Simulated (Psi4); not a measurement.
**SVWN5/def2-SVP (core potential) run of MoH2O4 (molybdic acid)**

What is the vertical singlet–triplet gap of MoH2O4 (molybdic acid) at SVWN5/def2-SVP (core potential)? 

Program for the calculation: Psi4 1.11.

1 further run of the same task is left out (set aside as unsound or not needed).

## Step 1: Starting point

The species is MoH2O4 (7 atoms), meant as a singlet with charge 0. As SMILES, `[O]=[Mo](=[O])([OH])[OH]`. The shape is that of a PBE0-D4/def2-TZVP optimisation. This is one conformer, not always the lowest.

Bond lengths: O1–Mo2 1.675 Å, Mo2–O3 1.675 Å, Mo2–O4 1.869 Å, Mo2–O5 1.869 Å, O4–H6 0.961 Å, O5–H7 0.961 Å. Angles: O1–Mo2–O3 109.2°, O1–Mo2–O4 108.8°, O1–Mo2–O5 110.0°, O3–Mo2–O4 110.0°, O3–Mo2–O5 108.8°, O4–Mo2–O5 110.1°, Mo2–O4–H6 123.2°, Mo2–O5–H7 123.3°.

## Step 2: Energy and gradient at SVWN5/def2-SVP (core potential)

Contents of calc.in:

```
memory 2200 MB

molecule m {
  0 1
  O      0.052590    -1.899690    -0.237080
  Mo     0.095070    -0.287340     0.216430
  O      0.633380    -0.173900     1.799000
  O     -1.628350     0.423020     0.074620
  O      1.271080     0.657000    -0.888140
  H     -2.030050     0.970480     0.754330
  H      1.606280     0.310450    -1.719170
  symmetry c1
}

set globals {
  basis                def2-SVP
  puream               true
  e_convergence        1e-09
  d_convergence        1e-08
  scf_type             pk
  dft_radial_points    99
  dft_spherical_points 590
}

e_tot, wfn = gradient("scf", dft_functional={"name": "SVWN5", "x_functionals": {"LDA_X": {}}, "c_functionals": {"LDA_C_VWN": {}}}, return_wfn=True)
oeprop(wfn, "MULLIKEN_CHARGES", "DIPOLE", "MAYER_INDICES", title="SCF")
```

The run is started by

```sh
$ psi4 calc.in calc.out -n 1
```

calc.out:

```text
[...]
    !!!  WARNING: ECP capability is in beta. Please check occupations closely.  !!!
[...]
  Running in c1 symmetry.
[...]
  Nuclear repulsion =  226.529775144928550
[...]
  Multiplicity = 1
[...]
  Nalpha       = 24
  Nbeta        = 24
[...]
    Number of basis functions: 97
[...]
   @RKS iter   1:  -366.67171982731014    3.97890e-01   1.87209e-02 DIIS/ADIIS
[...]
   @RKS iter  16:  -368.02552283786366   -3.97904e-13   3.40403e-09 DIIS
[...]
  @RKS Final Energy:  -368.02552283786366
   => Energetics <=
    Nuclear Repulsion Energy =            226.5297751449285499
    One-Electron Energy =                -981.9821245241010956
    Two-Electron Energy =                 428.0142808613158536
    DFT Exchange-Correlation Energy =     -40.5874543200069482
    Empirical Dispersion Energy =           0.0000000000000000
    VV10 Nonlocal Energy =                  0.0000000000000000
    Total Energy =                       -368.0255228378636616
[...]
  -Total Gradient:
     Atom            X                  Y                   Z
    ------   -----------------  -----------------  -----------------
       1        0.000034968896     0.012468243315     0.003123780397
       2        0.005547317760    -0.016758897492     0.012613384853
       3       -0.004020407234    -0.000416240610    -0.012192762804
       4       -0.011695303275     0.011408666610     0.010018423835
       5        0.008642603269    -0.002191427456    -0.016968326530
       6        0.007810135470    -0.009647784130    -0.011221793996
       7       -0.006320878689     0.005142534740     0.014623688675
[...]
 Multipole Moments:
 ------------------------------------------------------------------------------------
     Multipole            Electronic (a.u.)      Nuclear  (a.u.)        Total (a.u.)
 ------------------------------------------------------------------------------------
 L = 1.  Multiply by 2.5417464519 to convert [e a0] to [Debye]
 Dipole X            :          0.8758272           -1.1409003           -0.2650731
 Dipole Y            :         -2.6464546            3.4477678            0.8013132
 Dipole Z            :          1.9931846           -2.5967996           -0.6036150
 Magnitude           :                                                    1.0376501
[...]
  Mulliken Charges: (a.u.)
   Center  Symbol    Alpha    Beta     Spin     Total
       1     O     4.14934  4.14934  0.00000 -0.29868
       2    MO     6.56893  6.56893  0.00000  0.86214
       3     O     4.14934  4.14934  0.00000 -0.29869
       4     O     4.19094  4.19094  0.00000 -0.38188
       5     O     4.19094  4.19094  0.00000 -0.38188
       6     H     0.37525  0.37525  0.00000  0.24950
       7     H     0.37525  0.37525  0.00000  0.24949
   Total alpha = 24.00000, Total beta = 24.00000, Total charge = -0.00000
  Mayer Bond Indices:
[...]
```

It took 25 s on 1 thread of Intel Xeon Platinum 8259CL at 2.50GHz (Skylake/Cascade Lake), shared host; peak memory 0.61 GiB.

## Step 3: The triplet

Contents of h2moo4.py:

```python
import psi4

psi4.set_memory(2200000000)
psi4.set_num_threads(1)
psi4.set_output_file('psi4.out', False)

m = psi4.geometry("""
0 3
O      0.052590    -1.899690    -0.237080
Mo     0.095070    -0.287340     0.216430
O      0.633380    -0.173900     1.799000
O     -1.628350     0.423020     0.074620
O      1.271080     0.657000    -0.888140
H     -2.030050     0.970480     0.754330
H      1.606280     0.310450    -1.719170
units angstrom
symmetry c1
no_reorient
no_com
""")

psi4.set_options({
    'basis': 'def2-SVP',
    'reference': 'uks',
    'puream': True,
    'e_convergence': 1e-09,
    'd_convergence': 1e-08,
    'scf_type': 'pk',
    'dft_radial_points': 99,
    'dft_spherical_points': 590,
    'maxiter': 100,
})

e, wfn = psi4.gradient('scf', dft_functional={"name": "SVWN5", "x_functionals": {"LDA_X": {}}, "c_functionals": {"LDA_C_VWN": {}}}, molecule=m, return_wfn=True)
print('gradient / Eh bohr^-1')
print(e.np.round(6))
print(f'energy = {wfn.energy():.10f} Eh')
```

The run is started by

```sh
$ python h2moo4.py
```

psi4.out, shortened:

```text
[...]
    !!!  WARNING: ECP capability is in beta. Please check occupations closely.  !!!
[...]
  Running in c1 symmetry.
[...]
  Nuclear repulsion =  226.529775144928550
[...]
  Multiplicity = 3
[...]
  Nalpha       = 25
  Nbeta        = 23
[...]
    Number of basis functions: 97
[...]
   @UKS iter   1:  -366.98548764630897    1.52763e-01   1.51174e-02 ADIIS/DIIS
[...]
   @UKS iter  32:  -367.84641101755233   -3.52429e-12   6.66178e-09 DIIS
[...]
   @S^2 Observed:                2.007205040E+00
[...]
  @UKS Final Energy:  -367.84641101755233
   => Energetics <=
    Nuclear Repulsion Energy =            226.5297751449285499
    One-Electron Energy =                -982.1684360343737126
    Two-Electron Energy =                 428.4468223253552424
    DFT Exchange-Correlation Energy =     -40.6545724534623787
    Empirical Dispersion Energy =           0.0000000000000000
    VV10 Nonlocal Energy =                  0.0000000000000000
    Total Energy =                       -367.8464110175523274
[...]
 Multipole Moments:
 ------------------------------------------------------------------------------------
     Multipole            Electronic (a.u.)      Nuclear  (a.u.)        Total (a.u.)
 ------------------------------------------------------------------------------------
 L = 1.  Multiply by 2.5417464519 to convert [e a0] to [Debye]
 Dipole X            :         -6.8180320            6.6836023           -0.1344298
 Dipole Y            :         20.6082968          -20.2019093            0.4063876
 Dipole Z            :        -15.5229340           15.2167929           -0.3061412
 Magnitude           :                                                    0.5262553
[...]
  -Total Gradient:
     Atom            X                  Y                   Z
    ------   -----------------  -----------------  -----------------
       1        0.004986593045     0.107482498131     0.016726932010
       2        0.033726322953    -0.101946607978     0.076796640084
       3       -0.041770633159     0.003719615697    -0.100491774944
       4       -0.000792722990     0.008982656364     0.021887633925
       5        0.003648788818    -0.017626888996    -0.015387155543
       6        0.007843861291    -0.009618579208    -0.015542108268
       7       -0.007645074526     0.009016330030     0.016003266020
[...]
```

The script printed:

```text
gradient / Eh bohr^-1
[[ 0.004987  0.107482  0.016727]
 [ 0.033726 -0.101947  0.076797]
 [-0.041771  0.00372  -0.100492]
 [-0.000793  0.008983  0.021888]
 [ 0.003649 -0.017627 -0.015387]
 [ 0.007844 -0.009619 -0.015542]
 [-0.007645  0.009016  0.016003]]
energy = -367.8464110176 Eh
```

Wall time 51 s (1 thread of Intel Xeon Platinum 8259CL at 2.50GHz (Skylake/Cascade Lake), shared host); peak memory 0.61 GiB.

## Step 4: What came out

Level: SVWN5/def2-SVP (core potential).

| quantity | value |
| --- | --- |
| singlet: total energy | -368.02552 Eh |
| singlet: dipole moment | 2.64 D |
| singlet: HOMO energy | -7.59 eV |
| singlet: LUMO energy | -2.96 eV |
| singlet: HOMO–LUMO gap | 4.63 eV |
| singlet: largest force on an atom | 1.116 eV/Å |
| triplet: total energy | -367.84641 Eh |
| triplet: dipole moment | 1.34 D |
| triplet: HOMO energy (highest over α and β) | -2.64 eV |
| triplet: ⟨S²⟩ | 2.007 |
| triplet: largest force on an atom | 6.789 eV/Å |
| vertical energy of the triplet above the singlet | 4.874 eV |

**Reading.** At this shape the triplet lies 4.87 eV (112 kcal/mol) above the singlet. The largest force (singlet) is 1.12 eV/Å: the shape isn't a stationary point for this species at this level.
